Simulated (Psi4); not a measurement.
# ZrO (SMILES [O][Zr]) at PBE/def2-TZVPD (core potential, sweep point 4)

What is the vertical ionisation energy of ZrO at PBE/def2-TZVPD (core potential, sweep point 4)? 

The calculation is run with Psi4 1.11.

7 further runs of the same task are left out: 3 that didn't finish, 4 set aside as unsound or not needed.

## 1. The molecule

ZrO has 2 atoms, charge 0, and is taken as a singlet. As SMILES, `[O][Zr]`. Geometry: the measured bond length.

Bond lengths: O1–Zr2 1.712 Å.

## 2. A single-point energy at PBE/def2-TZVPD (core potential, sweep point 4)

File calc.dat:

```
memory 1600 MB

molecule m {
  0 1
  O      0.00000000     0.00000000     0.00000000
  Zr     0.00000000     0.00000000     3.23445523
  units au
  symmetry c1
}

set {
  basis                def2-TZVPD
  puream               true
  scf_type             pk
  dft_radial_points    50
  dft_spherical_points 194
}

e = energy('pbe')
print_variables()
```

Command:

```sh
$ psi4 -i calc.dat -o calc.out -n 1
```

calc.out:

```text
[...]
    !!!  WARNING: ECP capability is in beta. Please check occupations closely.  !!!
[...]
  Running in c1 symmetry.
[...]
  Nuclear repulsion =   29.680423185205132
[...]
  Multiplicity = 1
[...]
  Nalpha       = 10
  Nbeta        = 10
[...]
    Number of basis functions: 80
[...]
   @RKS iter   1:  -121.68222639234021    2.10704e-01   1.37384e-02 ADIIS/DIIS
[...]
   @RKS iter  13:  -122.21925428453184   -7.39432e-09   1.61525e-07 DIIS
[...]
    Orbital Energies [Eh]
    ---------------------
    Doubly Occupied:
       1A    -18.767917     2A     -2.068712     3A     -1.258611
       4A     -1.243742     5A     -1.243742     6A     -0.799198
       7A     -0.321156     8A     -0.321156     9A     -0.314427
      10A     -0.168784
[...]
  @RKS Final Energy:  -122.21925428453184
   => Energetics <=
    Nuclear Repulsion Energy =             29.6804231852051323
    One-Electron Energy =                -240.6490783535370213
    Two-Electron Energy =                 103.0311117625502675
    DFT Exchange-Correlation Energy =     -14.2817108787502303
    Empirical Dispersion Energy =           0.0000000000000000
    VV10 Nonlocal Energy =                  0.0000000000000000
    Total Energy =                       -122.2192542845318428
[...]
 Multipole Moments:
 ------------------------------------------------------------------------------------
     Multipole            Electronic (a.u.)      Nuclear  (a.u.)        Total (a.u.)
 ------------------------------------------------------------------------------------
 L = 1.  Multiply by 2.5417464519 to convert [e a0] to [Debye]
 Dipole X            :          0.0000006            0.0000000            0.0000006
 Dipole Y            :          0.0000007            0.0000000            0.0000007
 Dipole Z            :         17.0105647          -16.1050989            0.9054658
 Magnitude           :                                                    0.9054658
[...]
```

Wall time 2.4 s (1 thread of Intel Xeon 6975P-C (Granite Rapids), shared host); peak memory 0.32 GiB.

## 3. The doublet cation

File input.dat:

```
memory 1.6 GB

molecule molecule1 {
  1 2
  O      0.00000000     0.00000000     0.00000000
  Zr     0.00000000     0.00000000     3.23445523
  units au
  symmetry c1
}

set basis def2-TZVPD
set reference uks
set puream true
set scf_type pk
set dft_radial_points 50
set dft_spherical_points 194
set maxiter 150

energy('pbe')
print_variables()
```

Command:

```sh
$ psi4 -n 1 input.dat output.dat
```

output.dat:

```text
[...]
    !!!  WARNING: ECP capability is in beta. Please check occupations closely.  !!!
[...]
  Running in c1 symmetry.
[...]
  Nuclear repulsion =   29.680423185205132
[...]
  Multiplicity = 2
[...]
  Nalpha       = 10
  Nbeta        = 9
[...]
    Number of basis functions: 80
[...]
   @UKS iter   1:  -121.45992866979481    4.33001e-01   1.39765e-02 DIIS/ADIIS
[...]
   @UKS iter  14:  -121.97108206040207   -6.32492e-08   6.83637e-07 DIIS
[...]
   @S^2 Observed:                7.548690141E-01
[...]
    Orbital Energies [Eh]
    ---------------------
    Alpha Occupied:
       1A    -18.949072     2A     -2.236876     3A     -1.440420
       4A     -1.417490     5A     -1.413392     6A     -0.976319
       7A     -0.500790     8A     -0.499206     9A     -0.492695
      10A     -0.361535
    Alpha Virtual:
      11A     -0.350804    12A     -0.330579    13A     -0.281941
      14A     -0.281511    15A     -0.236649    16A     -0.188765
      17A     -0.186334    18A     -0.110056    19A     -0.082856
      20A     -0.044858    21A     -0.044475    22A     -0.042471
      23A     -0.040034    24A     -0.037827    25A     -0.029506
[...]
  @UKS Final Energy:  -121.97108206040207
   => Energetics <=
    Nuclear Repulsion Energy =             29.6804231852051323
    One-Electron Energy =                -237.0389970580155818
    Two-Electron Energy =                  99.6588210698989485
    DFT Exchange-Correlation Energy =     -14.2713292574905708
    Empirical Dispersion Energy =           0.0000000000000000
    VV10 Nonlocal Energy =                  0.0000000000000000
    Total Energy =                       -121.9710820604020682
[...]
 Multipole Moments:
 ------------------------------------------------------------------------------------
     Multipole            Electronic (a.u.)      Nuclear  (a.u.)        Total (a.u.)
 ------------------------------------------------------------------------------------
 L = 1.  Multiply by 2.5417464519 to convert [e a0] to [Debye]
 Dipole X            :          0.0000043            0.0000000            0.0000043
 Dipole Y            :         -0.0000033            0.0000000           -0.0000033
 Dipole Z            :         18.3399564          -16.1050989            2.2348574
 Magnitude           :                                                    2.2348574
[...]
```

Wall time 2.8 s (1 thread of Intel Xeon 6975P-C (Granite Rapids), shared host); peak memory 0.32 GiB.

## 4. Outcome

At PBE/def2-TZVPD (core potential, sweep point 4):

```
                                          quantity          value
                         singlet ZrO: total energy  -122.21925 Eh
                        singlet ZrO: dipole moment         2.30 D
                          singlet ZrO: HOMO energy       -4.59 eV
                          singlet ZrO: LUMO energy       -4.30 eV
                        singlet ZrO: HOMO–LUMO gap        0.30 eV
                      doublet cation: total energy  -121.97108 Eh
doublet cation: HOMO energy (highest over α and β)       -9.84 eV
 doublet cation: LUMO energy (lowest over α and β)       -9.55 eV
                              doublet cation: ⟨S²⟩          0.755
vertical ionisation energy (to the doublet cation)       6.753 eV
```

What this shows: The vertical ionisation energy comes to 6.75 eV (652 kJ/mol). −ε(HOMO) before ionisation, 4.59 eV, is 2.16 eV below this ionisation energy.
